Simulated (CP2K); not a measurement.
# CH3ClF2Si (SMILES C[Si](F)(F)Cl): AM1

Aim: the vertical ionisation energy of CH3ClF2Si at AM1, from 2 runs. 

Program for the calculation: CP2K 2026.2.

2 further runs of the same task are left out: 2 that didn't finish.

## Step 1: The system as given

CH3ClF2Si has 8 atoms, charge 0, and is taken as a singlet. SMILES: `C[Si](F)(F)Cl`. The shape is that of a PBE0-D4/def2-TZVP optimisation.

Bond lengths: C1–Si2 1.832 Å, Si2–F3 1.582 Å, Si2–F4 1.582 Å, Si2–Cl5 2.029 Å, C1–H6 1.092 Å, C1–H7 1.092 Å, C1–H8 1.091 Å. Some angles: C1–Si2–F3 111.0°, C1–Si2–F4 111.0°, C1–Si2–Cl5 112.6°, F3–Si2–F4 106.6°, F3–Si2–Cl5 107.7°, F4–Si2–Cl5 107.8°, Si2–C1–H6 110.1°, Si2–C1–H7 110.4°, Si2–C1–H8 110.4°, H6–C1–H7 108.6°.

## Step 2: The energy at AM1

Contents of molecule.xyz:

```xyz
8

C     -0.808500    -0.299000     0.512200
Si     0.690600     0.151400    -0.439200
F      1.987000    -0.472300     0.219100
F      0.616200    -0.415600    -1.914200
Cl     0.963100     2.158500    -0.560900
H     -0.917100    -1.385400     0.549800
H     -0.740200     0.080400     1.533400
H     -1.698800     0.124800     0.044100
```

Contents of molecule.inp:

```
&GLOBAL
 PROJECT molecule
 RUN_TYPE ENERGY
 PRINT_LEVEL MEDIUM
&END GLOBAL

&FORCE_EVAL
 METHOD QS
 &DFT
  CHARGE 0
  MULTIPLICITY 1
  &QS
   METHOD AM1
   EPS_DEFAULT 1.0E-10
   &SE
    &COULOMB
     CUTOFF [angstrom] 50
     RC_RANGE [angstrom] 0
    &END COULOMB
    &EXCHANGE
     CUTOFF [angstrom] 50
     RC_RANGE [angstrom] 0
    &END EXCHANGE
   &END SE
  &END QS
  &POISSON
   PERIODIC NONE
   POISSON_SOLVER ANALYTIC
  &END POISSON
  &SCF
   SCF_GUESS ATOMIC
   EPS_SCF 1.0E-06
   MAX_SCF 30
   &OT ON
    MINIMIZER DIIS
    PRECONDITIONER FULL_ALL
   &END OT
   &OUTER_SCF
    EPS_SCF 1.0E-06
    MAX_SCF 10
   &END OUTER_SCF
  &END SCF
  # extra output
  &PRINT
   &MOMENTS
    PERIODIC F
    REFERENCE COM
    MAX_MOMENT 1
   &END MOMENTS
   &MO_CUBES
    NLUMO 5
    NHOMO -1
    WRITE_CUBE F
   &END MO_CUBES
   &HIRSHFELD OFF
   &END HIRSHFELD
  &END PRINT
 &END DFT
 # atoms, cell and kinds
 &SUBSYS
  # vacuum box
  &CELL
   ABC [angstrom] 15.7 15.5 15.4
   PERIODIC NONE
  &END CELL
  &TOPOLOGY
   COORD_FILE_NAME molecule.xyz
   COORD_FILE_FORMAT XYZ
   &CENTER_COORDINATES
   &END CENTER_COORDINATES
  &END TOPOLOGY
 &END SUBSYS
&END FORCE_EVAL
```

Launch:

```bash
OMP_NUM_THREADS=1 cp2k.psmp -i molecule.inp > molecule.out 2>&1
```

Standard output:

```text
CP2K| version string:                                       CP2K version 2026.2
[...]
 GLOBAL| Method name                                                        CP2K
[...]
 GLOBAL| Run type                                                         ENERGY
[...]
                             - Atoms:                                          8
[...]
                             - Spherical basis functions:                     23
[...]
 Number of electrons:                                                         32
[...]
     1 OT DIIS     0.15E+00    0.0     0.27534377       -54.4472737314 -5.44E+01
[...]
     6 OT DIIS     0.15E+00    0.0     0.00000093       -58.9096119939 -4.32E-10
  *** SCF run converged in     6 steps ***
  Core-core repulsion energy [eV]:                           2279.64751594341124
  Core Hamiltonian energy [eV]:                             -2704.78501524192870
  Two-electron integral energy [eV]:                        -2355.74913101677748
  Electronic energy [eV]:                                   -3882.65958075031767
  Total energy [eV]:                                        -1603.01206480690644
  Atomic reference energy [eV]:                              1592.57063022332591
  Heat of formation [kcal/mol]:                              -240.78522072566949
[...]
 SE_DIPOLE| Moment [Debye]          1.60548480       1.17785701      -0.99963754
 SE_DIPOLE| Derivative [a.u.]       0.00000000       0.00000000       0.00000000
 *** WARNING in qs_scf_post_se.F:140 :: Printing of MO cube files not ***
 *** implemented for Semi-Empirical method.                           ***
 ENERGY| Total FORCE_EVAL ( QS ) energy [hartree]            -58.909611993903702
[...]
```

Run time: 0.4 s. Hardware: 1 thread of Arm Neoverse V2, shared host.

## Step 3: The doublet cation

molecule.xyz is that of step 2.

Contents of molecule.inp:

```
&FORCE_EVAL
    METHOD QUICKSTEP
    &DFT
        CHARGE 1
        MULTIPLICITY 2
        SPIN_POLARIZED T
        &QS
            METHOD AM1
            EPS_DEFAULT 1.0E-10
            &SE
                &COULOMB
                    CUTOFF [angstrom] 50
                    RC_RANGE [angstrom] 0
                &END COULOMB
                &EXCHANGE
                    CUTOFF [angstrom] 50
                    RC_RANGE [angstrom] 0
                &END EXCHANGE
            &END SE
        &END QS
        &POISSON
            PERIODIC NONE
            POISSON_SOLVER ANALYTIC
        &END POISSON
        &SCF
            SCF_GUESS ATOMIC
            EPS_SCF 1.0E-06
            MAX_SCF 30
            &OT ON
                MINIMIZER DIIS
                PRECONDITIONER FULL_ALL
            &END OT
            &OUTER_SCF
                EPS_SCF 1.0E-06
                MAX_SCF 10
            &END OUTER_SCF
        &END SCF
        &PRINT
            &MOMENTS
                PERIODIC F
                REFERENCE COM
                MAX_MOMENT 1
            &END MOMENTS
            &MO_CUBES
                NLUMO 5
                NHOMO -1
                WRITE_CUBE F
            &END MO_CUBES
            &HIRSHFELD OFF
            &END HIRSHFELD
        &END PRINT
    &END DFT
    &SUBSYS
        &CELL
            ABC [angstrom] 15.7 15.5 15.4
            PERIODIC NONE
        &END CELL
        &TOPOLOGY
            COORD_FILE_NAME molecule.xyz
            COORD_FILE_FORMAT XYZ
            &CENTER_COORDINATES
            &END CENTER_COORDINATES
        &END TOPOLOGY
    &END SUBSYS
&END FORCE_EVAL

&GLOBAL
    PROJECT_NAME molecule
    RUN_TYPE ENERGY
    PRINT_LEVEL MEDIUM
&END GLOBAL
```

Launch:

```bash
OMP_NUM_THREADS=1 cp2k.psmp -i molecule.inp -o molecule.out
```

Standard output:

```text
CP2K| version string:                                       CP2K version 2026.2
[...]
 GLOBAL| Method name                                                        CP2K
[...]
 GLOBAL| Run type                                                         ENERGY
[...]
                             - Atoms:                                          8
[...]
                             - Spherical basis functions:                     23
[...]
 Number of electrons:                                                         16
[...]
     1 OT DIIS     0.15E+00    0.0     0.14693943       -53.9425879034 -5.39E+01
[...]
    12 OT DIIS     0.15E+00    0.0     0.00000084       -58.4842080687 -3.27E-10
  *** SCF run converged in    12 steps ***
  Core-core repulsion energy [eV]:                           2279.64751594341124
  Core Hamiltonian energy [eV]:                             -2651.06105344613934
  Two-electron integral energy [eV]:                        -2440.04539560191688
  Electronic energy [eV]:                                   -3871.08375124709801
  Total energy [eV]:                                        -1591.43623530368632
  Atomic reference energy [eV]:                              1592.57063022332591
  Heat of formation [kcal/mol]:                                26.15977037724508
[...]
 SE_DIPOLE| Moment [Debye]          5.05293057       2.33495163      -3.18437775
 SE_DIPOLE| Derivative [a.u.]       0.00000000       0.00000000       0.00000000
 *** WARNING in qs_scf_post_se.F:140 :: Printing of MO cube files not ***
 *** implemented for Semi-Empirical method.                           ***
 ENERGY| Total FORCE_EVAL ( QS ) energy [hartree]            -58.484208068684701
[...]
```

Wall time 0.68 s (1 thread of Arm Neoverse V2, shared host).

## Step 4: What came out

Level: AM1.

```
                                          quantity            value
                   singlet CH3ClF2Si: total energy     -58.90961 Eh
                  singlet CH3ClF2Si: dipole moment           2.23 D
              singlet CH3ClF2Si: heat of formation  -240.8 kcal/mol
                      doublet cation: total energy     -58.48421 Eh
                 doublet cation: heat of formation    26.2 kcal/mol
vertical ionisation energy (to the doublet cation)        11.576 eV
```

**Reading.** The vertical ionisation energy comes to 11.58 eV (267 kcal/mol).
